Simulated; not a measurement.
# ScGa2AsP2: from a guess to a relaxed structure, part 2 of 2

The task: take a trial cell of ScGa2AsP2 to zero force and stress.

DFT PBE, scalar-relativistic, plane waves, PAW.

## Step 4: Spin check on a coarse mesh

input.yaml

```yaml
crystal:
  lattice:
    - [5.0114608544, 0.0, 0.0]
    - [0.0, 5.0114608544, 0.0]
    - [0.0, 0.0, 5.0886863984]
  atoms:
    - { symbol: Sc, position: [0.0, 0.0, 0.5], spin: 1.0 }
    - { symbol: Ga, position: [0.5, 0.5, 0.7478574701] }
    - { symbol: Ga, position: [0.5, 0.5, 0.2521425299] }
    - { symbol: P, position: [0.5, 0.0, 0.0] }
    - { symbol: P, position: [0.0, 0.5, 0.0] }
    - { symbol: As, position: [0.0, 0.0, 0.0] }
basis:
  ecutwfc: 420
kpoints:
  mp_grid: { grid: [4, 4, 4] }
hamiltonian:
  xc: pbe
scf:
  occupations: { method: gaussian, width: 0.1 }
  lower_state_search: "off"
output:
  forces: true
  stress: true
  eigenvalues: true
  populations: true
magnetization:
  spin_polarized: true
```

On the command line:

```bash
> dft run input.yaml --threads 1 --pin off --max-ram 2560MiB --backend cpu --events-out ev --progress --plain --runs-dir out
```

Output, cut to the lines that bear on the results:

```text
[...]
SCF converged after 20 iterations
Magnetization: -0.0000 μB (31.0000 up, 31.0000 down)
Absolute magnetization: 0.0001 μB (∫|ρ↑−ρ↓|, with the PAW one-centre terms)
Spin contamination: 0.0000 ħ² per cell (⟨S²⟩ above its minimum at these occupations)
[...]
        0.000000       0.208716       0.000000
        0.000000       0.000000      -0.002316
  P = ⅓ Tr σ = 0.1384 GPa (1.384 kbar)
--- Band table (eV; the first three rows and the last of 36) ---
[...]
--- Löwdin populations: 6 sites ---
  site symbol       q [e]    m [muB]
     0     Sc     10.0210    -0.0000
     1     Ga     13.2149    -0.0000
     2     Ga     13.2149    -0.0000
     3      P      5.0604     0.0000
     4      P      5.0604     0.0000
     5     As     15.1703     0.0000
  spilling = 0.004163 (of n_electrons = 62.000000)
```

Run time: 43 s. Hardware: 1 thread of Intel Xeon at 2.50GHz (Skylake/Cascade Lake), shared host; peak memory 0.52 GiB.

By site:

```
atom  Löwdin electrons
 Sc1             10.02
 Ga2             13.21
 Ga3             13.21
  P4              5.06
  P5              5.06
 As6             15.17
```

The Löwdin counts miss 0.26 of the 62 electrons, which the atomic orbitals do not span, so they are no charges.

The same cell is solved with trial moments on Sc. The largest site moment that stays is 0.00 μB and the cell's total 0.00 μB. The workflow keeps spin only above 0.25 μB on a site, so the next run goes without spin.

## Step 5: Final relaxation

The end of the coarse run is made exact in the group found at a tolerance of 0.06 Å and reduced to its primitive cell.

input.yaml

```yaml
crystal:
  lattice:
    - [5.0114608544, 0.0, 0.0]
    - [0.0, 5.0114608544, 0.0]
    - [0.0, 0.0, 5.0886863984]
  atoms:
    - { symbol: Sc, position: [0.0, 0.0, 0.5] }
    - { symbol: Ga, position: [0.5, 0.5, 0.7478574701] }
    - { symbol: Ga, position: [0.5, 0.5, 0.2521425299] }
    - { symbol: P, position: [0.5, 0.0, 0.0] }
    - { symbol: P, position: [0.0, 0.5, 0.0] }
    - { symbol: As, position: [0.0, 0.0, 0.0] }
basis:
  ecutwfc: 420
kpoints:
  mp_grid: { grid: [8, 8, 8] }
hamiltonian:
  xc: pbe
scf:
  occupations: { method: gaussian, width: 0.1 }
output:
  forces: true
  stress: true
  eigenvalues: true
  write_density: true
  write_potential: true
  elf: true
  volumetric_format: npy
relax:
  adjacent_minimum: "off"
  f_tol: 0.01
  max_steps: 80
  cell: { stress_tol: 0.05 }
```

On the command line:

```bash
> dft run input.yaml --threads 1 --pin off --max-ram 2560MiB --backend cpu --events-out ev --progress --plain --runs-dir out
```

Output:

```text
Warning: RAYON_NUM_THREADS=1 ignored (pool sized by the plan → 1); use --threads N
[... 11 set-up lines as earlier in the session ...]
Crystal: 6 atoms, lattice volume = 127.801 Å³
Basis set: ecut = 420 eV, 2525 PW (Γ), exchange–correlation on 72×72×72 points (8 copies of the dense FFT grid, shifted against one another)
Bands: 38, of which v1, the nominal top of the filled ones, is band 31 counted from 1 (30 counted from 0)
[... 2 set-up lines as earlier in the session ...]
k-points: 75 of 512
[... 12 set-up lines as earlier in the session ...]
SCF iter   1: F=—  HF=-16068.456145 eV  |F-HF|=—  |Δ(HF+E_count)|=         —  Δρ=3.66e-3  dr2=2.46e-2  ethr=1.77e-3  ⟨swp⟩=7.6  Hψ=12731  notcnv=0
preconditioner: auto → Kerker (q_TF=auto, 2.418 Å⁻¹)  [metal: Δε(μ)=0.008 eV  Ē_g=10.945 eV  σ=0.100 eV  W_gap=0.04  n_scr=26 (ndim 8)  ℏωp=21.8 eV  f_vac=0.000  D(μ)=3.55/eV (n_scr^D=26)]
SCF iter   2: F=—  HF=-16068.452186 eV  |F-HF|=—  |Δ(HF+E_count)|=   3.96e-3  Δρ=2.16e-3  dr2=9.07e-3  ethr=3.97e-5  ⟨swp⟩=2.0  Hψ=3720  notcnv=0
SCF iter   3: F=—  HF=-16068.451020 eV  |F-HF|=—  |Δ(HF+E_count)|=   1.17e-3  Δρ=4.99e-4  dr2=4.66e-4  ethr=1.46e-5  ⟨swp⟩=2.2  Hψ=4870  notcnv=0
SCF iter   4: F=—  HF=-16068.450766 eV  |F-HF|=—  |Δ(HF+E_count)|=   2.54e-4  Δρ=2.62e-4  dr2=1.22e-4  ethr=7.52e-7  ⟨swp⟩=2.0  Hψ=5037  notcnv=0
SCF iter   5: F=—  HF=-16068.450769 eV  |F-HF|=—  |Δ(HF+E_count)|=   3.54e-6  Δρ=1.07e-4  dr2=2.74e-5  ethr=1.96e-7  ⟨swp⟩=2.2  Hψ=4679  notcnv=0
SCF iter   6: F=—  HF=-16068.450707 eV  |F-HF|=—  |Δ(HF+E_count)|=   6.25e-5  Δρ=5.63e-5  dr2=7.20e-6  ethr=4.41e-8  ⟨swp⟩=2.0  Hψ=5002  notcnv=0
SCF iter   7: F=—  HF=-16068.450708 eV  |F-HF|=—  |Δ(HF+E_count)|=   7.78e-7  Δρ=2.56e-5  dr2=1.46e-6  ethr=1.16e-8  ⟨swp⟩=2.0  Hψ=4090  notcnv=0
SCF iter   8: F=-16068.450708 eV  HF=-16068.450708 eV  |F-HF|=2.57e-8  |Δ(HF+E_count)|=   3.87e-7  Δρ=6.38e-6  dr2=8.98e-8  ethr=1.61e-10  ⟨swp⟩=12.9  Hψ=22560  notcnv=0
SCF 1 converged in 8 iterations: F = -16068.450708 eV  dr2 = 8.98e-8
  Residual-converged pass: ⟨swp⟩=1.0  Hψ=3152  notcnv=0  max |occ|·‖R‖ = 7.0e-9 eV (tolerance 1.0e-8 eV)  dr2=8.98e-8  dr2_onsite=3.60e-9  max |Δocc| = 8.8e-11
relax step   1: F+E_penalty+E_count = -16068.45070817 eV  Δ(F+E_penalty+E_count) = +0.000e0 eV  max|allowed force component| = 7.104e-2 eV/Å  Δτ_max = 0.0000 Å  P = +0.013 GPa  Ω = 127.801 Å³  (8 SCF iters, dr2 threshold 1.00e-7 eV, accepted)
Crystal: 6 atoms, lattice volume = 127.417 Å³
Basis set: ecut = 420 eV, 2517 PW (Γ), exchange–correlation on 72×72×72 points (8 copies of the dense FFT grid, shifted against one another)
[... 2 set-up lines as earlier in the session ...]
iter 1 solved again at ethr=1.44e-5 eV; its pass at ethr=3.10e-3 eV (dr2=8.95e-3 eV) is discarded
SCF iter   1: F=—  HF=-16068.471212 eV  |F-HF|=—  |Δ(HF+E_count)|=         —  Δρ=1.76e-3  dr2=9.25e-3  ethr=1.44e-5  ⟨swp⟩=2.1  Hψ=14482  notcnv=0
preconditioner: auto → Kerker (q_TF=auto, 2.420 Å⁻¹)  [metal: Δε(μ)=0.010 eV  Ē_g=10.897 eV  σ=0.100 eV  W_gap=0.06  n_scr=26 (ndim 8)  ℏωp=21.8 eV  f_vac=0.000  D(μ)=4.51/eV (n_scr^D=32)]
SCF iter   2: F=—  HF=-16068.470034 eV  |F-HF|=—  |Δ(HF+E_count)|=   1.18e-3  Δρ=1.02e-3  dr2=3.36e-3  ethr=1.44e-5  ⟨swp⟩=1.2  Hψ=2870  notcnv=0
SCF iter   3: F=—  HF=-16068.469341 eV  |F-HF|=—  |Δ(HF+E_count)|=   6.93e-4  Δρ=2.08e-4  dr2=1.31e-4  ethr=5.42e-6  ⟨swp⟩=2.1  Hψ=3451  notcnv=0
SCF iter   4: F=—  HF=-16068.469251 eV  |F-HF|=—  |Δ(HF+E_count)|=   8.98e-5  Δρ=1.18e-4  dr2=2.87e-5  ethr=2.11e-7  ⟨swp⟩=2.0  Hψ=5141  notcnv=0
SCF iter   5: F=—  HF=-16068.469248 eV  |F-HF|=—  |Δ(HF+E_count)|=   3.66e-6  Δρ=4.70e-5  dr2=4.13e-6  ethr=4.63e-8  ⟨swp⟩=2.0  Hψ=4485  notcnv=0
SCF iter   6: F=—  HF=-16068.469247 eV  |F-HF|=—  |Δ(HF+E_count)|=   3.13e-7  Δρ=2.36e-5  dr2=1.16e-6  ethr=6.66e-9  ⟨swp⟩=2.0  Hψ=5023  notcnv=0
SCF iter   7: F=-16068.469247 eV  HF=-16068.469247 eV  |F-HF|=2.11e-8  |Δ(HF+E_count)|=   7.44e-8  Δρ=9.16e-6  dr2=1.66e-7  ethr=9.68e-10  ⟨swp⟩=11.2  Hψ=20989  notcnv=0
SCF 2 converged in 7 iterations: F = -16068.469247 eV  dr2 = 1.66e-7
  Residual-converged pass: ⟨swp⟩=1.0  Hψ=3152  notcnv=0  max |occ|·‖R‖ = 7.0e-9 eV (tolerance 1.0e-8 eV)  dr2=1.66e-7  dr2_onsite=3.31e-9  max |Δocc| = 4.1e-10
relax step   2: F+E_penalty+E_count = -16068.46924737 eV  Δ(F+E_penalty+E_count) = -1.854e-2 eV  max|allowed force component| = 2.029e-2 eV/Å  Δτ_max = 0.0017 Å  P = -0.192 GPa  Ω = 127.417 Å³  energy of the carried Pulay correction = +7.511e-5 eV  (7 SCF iters, dr2 threshold 6.00e-7 eV, accepted)
Crystal: 6 atoms, lattice volume = 126.070 Å³
Basis set: ecut = 420 eV, 2469 PW (Γ), exchange–correlation on 72×72×72 points (8 copies of the dense FFT grid, shifted against one another)
iter 1 solved again at ethr=1.83e-5 eV; its pass at ethr=3.10e-3 eV (dr2=1.13e-2 eV) is discarded
SCF iter   1: F=—  HF=-16068.474605 eV  |F-HF|=—  |Δ(HF+E_count)|=         —  Δρ=1.75e-3  dr2=1.16e-2  ethr=1.83e-5  ⟨swp⟩=2.0  Hψ=13891  notcnv=0
preconditioner: auto → Kerker (q_TF=auto, 2.424 Å⁻¹)  [metal: Δε(μ)=0.012 eV  Ē_g=10.909 eV  σ=0.100 eV  W_gap=0.07  n_scr=26 (ndim 8)  ℏωp=21.9 eV  f_vac=0.000  D(μ)=4.80/eV (n_scr^D=32)]
SCF iter   2: F=—  HF=-16068.473547 eV  |F-HF|=—  |Δ(HF+E_count)|=   1.06e-3  Δρ=9.55e-4  dr2=3.76e-3  ethr=1.83e-5  ⟨swp⟩=1.3  Hψ=2897  notcnv=0
SCF iter   3: F=—  HF=-16068.473013 eV  |F-HF|=—  |Δ(HF+E_count)|=   5.34e-4  Δρ=1.66e-4  dr2=8.32e-5  ethr=6.06e-6  ⟨swp⟩=1.8  Hψ=3113  notcnv=0
SCF iter   4: F=—  HF=-16068.472946 eV  |F-HF|=—  |Δ(HF+E_count)|=   6.68e-5  Δρ=9.32e-5  dr2=1.77e-5  ethr=1.34e-7  ⟨swp⟩=2.0  Hψ=5161  notcnv=0
SCF iter   5: F=—  HF=-16068.472943 eV  |F-HF|=—  |Δ(HF+E_count)|=   3.75e-6  Δρ=3.39e-5  dr2=2.51e-6  ethr=2.86e-8  ⟨swp⟩=2.0  Hψ=5108  notcnv=0
SCF iter   6: F=-16068.472942 eV  HF=-16068.472943 eV  |F-HF|=6.24e-7  |Δ(HF+E_count)|=   5.05e-8  Δρ=1.96e-5  dr2=5.72e-7  ethr=9.68e-10  ⟨swp⟩=12.3  Hψ=25327  notcnv=0
SCF 3 converged in 6 iterations: F = -16068.472942 eV  dr2 = 5.72e-7
relax step   3: F+E_penalty+E_count = -16068.47294195 eV  Δ(F+E_penalty+E_count) = -3.695e-3 eV  max|allowed force component| = 3.121e-2 eV/Å  Δτ_max = 0.0039 Å  P = +0.164 GPa  Ω = 126.070 Å³  energy of the carried Pulay correction = +3.408e-4 eV  (6 SCF iters, dr2 threshold 6.00e-7 eV, accepted)
[... 10 lines left out ...]
relax step   4: F+E_penalty+E_count = -16068.47297207 eV  Δ(F+E_penalty+E_count) = -3.012e-5 eV  max|allowed force component| = 3.666e-2 eV/Å  Δτ_max = 0.0043 Å  P = -0.058 GPa  Ω = 126.460 Å³  energy of the carried Pulay correction = +2.636e-4 eV  (6 SCF iters, dr2 threshold 1.10e-7 eV, accepted)
[... 11 lines left out ...]
relax step   5: F+E_penalty+E_count = -16068.47309992 eV  Δ(F+E_penalty+E_count) = -1.279e-4 eV  max|allowed force component| = 6.503e-4 eV/Å  Δτ_max = 0.0026 Å  P = +0.000 GPa  Ω = 126.394 Å³  energy of the carried Pulay correction = +2.766e-4 eV  (6 SCF iters, dr2 threshold 8.40e-8 eV, accepted)
[... 1 set-up line as earlier in the session ...]
iter 1 solved again at ethr=7.06e-8 eV; its pass at ethr=3.10e-3 eV (dr2=4.38e-5 eV) is discarded
SCF iter   1: F=—  HF=-16068.472634 eV  |F-HF|=—  |Δ(HF+E_count)|=         —  Δρ=1.37e-4  dr2=5.99e-7  ethr=7.06e-8  ⟨swp⟩=4.1  Hψ=20260  notcnv=0
preconditioner: auto → Kerker (q_TF=auto, 2.423 Å⁻¹)  [metal: Δε(μ)=0.011 eV  Ē_g=10.918 eV  σ=0.100 eV  W_gap=0.06  n_scr=26 (ndim 8)  ℏωp=21.9 eV  f_vac=0.000  D(μ)=4.69/eV (n_scr^D=32)]
SCF iter   2: F=—  HF=-16068.472768 eV  |F-HF|=—  |Δ(HF+E_count)|=   1.33e-4  Δρ=7.02e-5  dr2=2.12e-7  ethr=9.66e-10  ⟨swp⟩=2.1  Hψ=4717  notcnv=0
SCF iter   3: F=—  HF=-16068.472820 eV  |F-HF|=—  |Δ(HF+E_count)|=   5.19e-5  Δρ=1.63e-5  dr2=9.78e-9  ethr=3.42e-10  ⟨swp⟩=2.0  Hψ=4125  notcnv=0
SCF iter   4: F=—  HF=-16068.472823 eV  |F-HF|=—  |Δ(HF+E_count)|=   2.96e-6  Δρ=1.27e-6  dr2=9.61e-10  ethr=1.58e-11  ⟨swp⟩=2.0  Hψ=4560  notcnv=0
SCF iter   5: F=—  HF=-16068.472823 eV  |F-HF|=—  |Δ(HF+E_count)|=   7.10e-9  Δρ=4.49e-7  dr2=1.50e-10  ethr=1.55e-12  ⟨swp⟩=2.0  Hψ=5071  notcnv=0
SCF iter   6: F=-16068.472823 eV  HF=-16068.472823 eV  |F-HF|=1.69e-10  |Δ(HF+E_count)|=  9.11e-10  Δρ=1.85e-7  dr2=2.86e-11  ethr=1.00e-12  ⟨swp⟩=8.1  Hψ=14599  notcnv=0
SCF 6 converged in 6 iterations: F = -16068.472823 eV  dr2 = 2.86e-11
relax step   6: F+E_penalty+E_count = -16068.47282255 eV  Δ(F+E_penalty+E_count) = +2.774e-4 eV  max|allowed force component| = 5.967e-4 eV/Å  Δτ_max = 0.0000 Å  P = -0.000 GPa  Ω = 126.394 Å³  stress off target by 1.06e-3 GPa  SCF on the basis re-selected at this cell (its energy is not comparable with the rows above)  (6 SCF iters)
basis re-selected at this cell: Δ(F+E_penalty+E_count) = +2.774e-4 eV, ΔP = -0.001 GPa vs the last step (what re-selecting the basis moved, of the pressure what is left beyond the Pulay correction that the steps carried, after the strain that the cell walked since its last selection, with what the two solves' SCF thresholds leave and, on support functions, any second-order correction that the steps lacked; it is no measure of the basis error at this ecutwfc). This SCF's stress stands 1.06e-3 GPa from its target on what of the cell is left free (relax.cell.stress_tol is 5.00e-2 GPa) and its largest allowed force component is 5.97e-4 eV/Å (relax.f_tol is 1.00e-2 eV/Å): within both
SCF converged after 6 iterations
Free energy (F): -16068.472823 eV
Harris-Foulkes:  -16068.472823 eV  (|F-HF|=1.69e-10)
Internal energy: -16068.449359 eV  (E = F + TS)
E sigma→0 (E₀):  -16068.461091 eV
Entropy (-TS):   -0.023463 eV (-3.911 meV/atom)
Fermi energy:    8.917244 eV
--- Per-component energies (eV) ---
  E_band       = -510.822783
  E_kinetic    = 731.528223
  E_local      = -7183.306354  (includes V_loc(G=0)·N_el)
  E_nonlocal   = 326.820105
  E_hartree    = 3386.679437
  E_xc         = -443.823981
  E_vxc        = -444.569488  (∫ρ·V_xc dr)
  E_paw        = -7902.841565  (= ΣΔE_a)
  E_vpaw       = -714.653907  (= ΣTr[D̂ρ^β])
  E_aug_tail   = -0.000191  (compensation charges beyond the density's cutoff)
  E_ewald      = -4983.505034
  E_smearing   = -0.023463  (= −TS)
  E_closure    = 0.000000  (closes the sum)
  Σ components = -16068.472823   (vs F -16068.472823, Δ=0.00e0)
--- Forces (eV/Å), atoms counted from 1 ---
  atom   1  Sc     0.00000000     0.00000000     0.00000000
  atom   2  Ga     0.00000000     0.00000000     0.00059666
  atom   3  Ga     0.00000000     0.00000000    -0.00059666
  atom   4  P      0.00000000     0.00000000     0.00000000
  atom   5  P      0.00000000     0.00000000     0.00000000
  atom   6  As     0.00000000     0.00000000     0.00000000
  max |Σ_I F_I| component: 2.37e-30 eV/Å
--- Stress (GPa, compression-positive) ---
       -0.001065       0.000000       0.000000
        0.000000      -0.001065       0.000000
        0.000000       0.000000       0.000703
  P = ⅓ Tr σ = -0.0005 GPa (-0.005 kbar)
--- Band table (eV; the first three rows and the last of 75) ---
  k-point 0: bands = ["-41.9594", "-26.9197", "-26.9060", "-26.7935", "-26.7935", "-26.7773", "-20.6462", "-20.6462", "-20.4506", "-6.3938", "-6.1863", "-6.1863", "-6.0845", "-6.0420", "-6.0131", "-6.0003", "-5.8994", "-5.8994", "-5.7897", "-5.1283", "-0.5134", "0.1441", "2.5618", "2.5618", "3.5643", "3.8385", "6.5378", "6.5378", "7.1599", "7.8132", "7.9838", "8.8474", "8.8474", "9.2975", "9.4519", "10.5912", "11.2608", "11.9770"]
  k-point 1: bands = ["-41.9594", "-26.9197", "-26.9060", "-26.7935", "-26.7935", "-26.7782", "-20.6461", "-20.6461", "-20.4500", "-6.3702", "-6.1759", "-6.1759", "-6.0822", "-6.0404", "-6.0154", "-6.0018", "-5.9109", "-5.9109", "-5.8122", "-5.1004", "-0.5068", "0.2019", "2.5606", "2.5606", "2.8173", "4.5314", "6.5584", "6.5584", "6.9002", "7.5945", "8.0697", "8.9042", "8.9042", "9.4712", "9.5412", "10.2550", "11.1225", "11.1225"]
  k-point 2: bands = ["-41.9592", "-26.9197", "-26.9060", "-26.7936", "-26.7936", "-26.7804", "-20.6458", "-20.6458", "-20.4485", "-6.3034", "-6.1461", "-6.1461", "-6.0756", "-6.0359", "-6.0216", "-6.0064", "-5.9434", "-5.9434", "-5.8762", "-5.0314", "-0.4908", "0.3597", "2.0600", "2.5573", "2.5573", "5.0627", "6.2883", "6.6246", "6.6246", "7.2181", "8.6827", "8.9806", "8.9806", "9.5197", "9.7205", "9.9706", "10.4498", "10.4498"]
  k-point 74: bands = ["-41.9590", "-26.9192", "-26.9060", "-26.7937", "-26.7937", "-26.7833", "-20.6468", "-20.6468", "-20.4458", "-6.1037", "-6.0681", "-6.0681", "-6.0638", "-6.0459", "-6.0459", "-6.0342", "-6.0313", "-6.0261", "-6.0239", "-3.1331", "-2.0866", "-2.0866", "0.7802", "2.5785", "4.6198", "5.1437", "5.1437", "8.1882", "8.5612", "8.5612", "9.1179", "9.6729", "9.8685", "9.9926", "10.2518", "10.5445", "10.5445", "11.3513"]
--- Relaxed structure (5 steps of the walk, 5 accepted, 1 SCFs on fresh bases) ---
  F+E_penalty+E_count = -16068.47282255 eV   max|allowed force component| = 5.967e-4 eV/Å   (the final SCF, on the basis selected at the relaxed cell)
  cell:  # Å, volume = 126.3942 Å³
    - [4.945120691494929, -4.311309708504683e-34, 0.0]
    - [-4.311309708504683e-34, 4.945120691494929, 0.0]
    - [0.0, 0.0, 5.168605126767337]
  atoms:
    - { symbol: Sc, position: [2.4419386303728246e-35, -8.944601028261115e-37, 0.49999999999999994] }
    - { symbol: Ga, position: [0.5, 0.5, 0.7470829668306267] }
    - { symbol: Ga, position: [0.5, 0.5, 0.25291703316937325] }
    - { symbol: P, position: [0.5, 3.0649332194740844e-37, -7.102043550482252e-21] }
    - { symbol: P, position: [-1.2209693151864117e-35, 0.5, -7.102043550482252e-21] }
    - { symbol: As, position: [2.2017479454181206e-36, -2.095413527599632e-36, -7.102043550482252e-21] }
```

Run time: 4.9 min. Hardware: 1 thread of Intel Xeon at 2.50GHz (Skylake/Cascade Lake), shared host; peak memory 0.64 GiB.

Relaxation path:

| step | E - E(step 1) (eV/cell) | largest force component (eV/Å) | pressure (GPa) | volume (Å³) |
| --- | --- | --- | --- | --- |
| 1 | 0.0000 | 0.0710 | 0.01 | 127.80 |
| 2 | -0.0185 | 0.0203 | -0.19 | 127.42 |
| 3 | -0.0222 | 0.0312 | 0.16 | 126.07 |
| 4 | -0.0223 | 0.0367 | -0.06 | 126.46 |
| 5 | -0.0224 | 0.0006 | 0.00 | 126.39 |
| 6 | -0.0221 | 0.0006 | 0.00 | 126.39 |

Step 1 is the start. Step 6 repeats the geometry before it on a plane-wave basis chosen anew for that cell, so its energy need not be comparable with the rows above.

|  | before | after | change |
| --- | --- | --- | --- |
| a (Å) | 5.011 | 4.945 | -1.3 % |
| b (Å) | 5.011 | 4.945 | -1.3 % |
| c (Å) | 5.089 | 5.169 | +1.6 % |
| volume (Å³/atom) | 21.30 | 21.07 | -1.1 % |
| shortest distance (Å) | 2.506 | 2.473 | -1.3 % |
| space group (0.01 Å) | P4/mmm | P4/mmm | same |

Forces and stress were held to the start's 16 operations: a distortion of lower symmetry was not tested.

Density in a lattice plane of the grid's cell (edges 4.95 and 5.17 Å, at 0.000 of the third edge), which holds Sc and P and As.

Ten even steps from '0' (0.03 e/Å³) to '9' (33.88 e/Å³):
```
6410000000000000000014
1100000000000000000001
0000000000000000000000
0000000000000000000000
0000000000000000000000
0000000000000000000000
0000000000000000000000
1100000000000000000001
2110000000000000000011
2210000000000000000012
2110000000000000000011
1100000000000000000001
0000000000000000000000
0000000000000000000000
0000000000000000000000
0000000000000000000000
0000000000000000000000
1100000000000000000001
6410000000000000000014
9620000000000000000026
```
Columns run along the first of these edges and rows up along the second, over one cell in 22 and 20 even steps from the bottom left corner. Atoms in the plane (fractional): Sc at (0.00, 0.50), P at (0.50, 1.00), As at (0.00, 1.00).

ELF in the same plane.

Ten even steps from ' ' (0.00) to '@' (0.82):
```
::--==**######@@@@++..  ..++@@@@######**==--
++**######**##%%@@%%**++**%%@@%%##**######**
@@%%%%%%##++++##%%@@@@@@@@@@%%##++++##%%%%%%
@@@@%%%%**====++##%%@@@@@@%%##++====**%%%%@@
****++++==--::--++**##%%##**++--::--==++++**
--::::........::--====++====--::........::::
##**==..      ..::::::::::::::..      ..==**
%%%%%%++::      ..............      ::++%%%%
--++%%%%==..    ..............    ..==%%%%++
  ::##%%++..      ..........      ..++%%##::
--++%%%%==..    ..............    ..==%%%%++
%%%%%%++::      ..............      ::++%%%%
##**==..      ..::::::::::::::..      ..==**
--::::........::--====++====--::........::::
****++++==--::--++**##%%##**++--::--==++++**
@@@@%%%%**====++##%%@@@@@@%%##++====**%%%%@@
@@%%%%%%##++++##%%@@@@@@@@@@%%##++++##%%%%%%
++**######**##%%@@%%**++**%%@@%%##**######**
::--==**######@@@@++..  ..++@@@@######**==--
==::--****##%%@@@@--      --@@@@%%##****--::
```
Columns run along the first of these edges and rows up along the second, over one cell in 22 and 20 even steps from the bottom left corner. Atoms in the plane (fractional): Sc at (0.00, 0.50), P at (0.50, 1.00), As at (0.00, 1.00).

Both are smooth fields of the valence electrons: close to the nuclei they are not physical.

Outside the cores ELF peaks at 0.85 in the shell around P, 0.8 Å from P; 0.84 beside P, off the lines to its neighbours, 0.8 Å from P; 0.80 on the As–Sc line, 1.0 Å from As.

## Step 6: Summary of results

This closing draws on all 2 parts. Changes of volume or cell count from the first structure of part 1.

| quantity | value |
| --- | --- |
| symmetry at the end (tolerance 0.05 Å) | space group P4/mmm (No. 123) |
| conventional cell | a = 4.945 Å, b = 4.945 Å, c = 5.169 Å, α = 90.00°, β = 90.00°, γ = 90.00° |
| volume | 21.07 Å³/atom |
| energy over the elements, black P | +0.15 eV/atom |
| gap on the mesh | none (metal) |

In words: The space group P4/mmm (No. 123) is kept, and the volume per atom grows by 0.7 % from the first guess. With a positive formation energy it can't be a ground state. No finished test with a distortion of lower symmetry is shown, so the end may be a saddle point. Other magnetic orders were not searched.
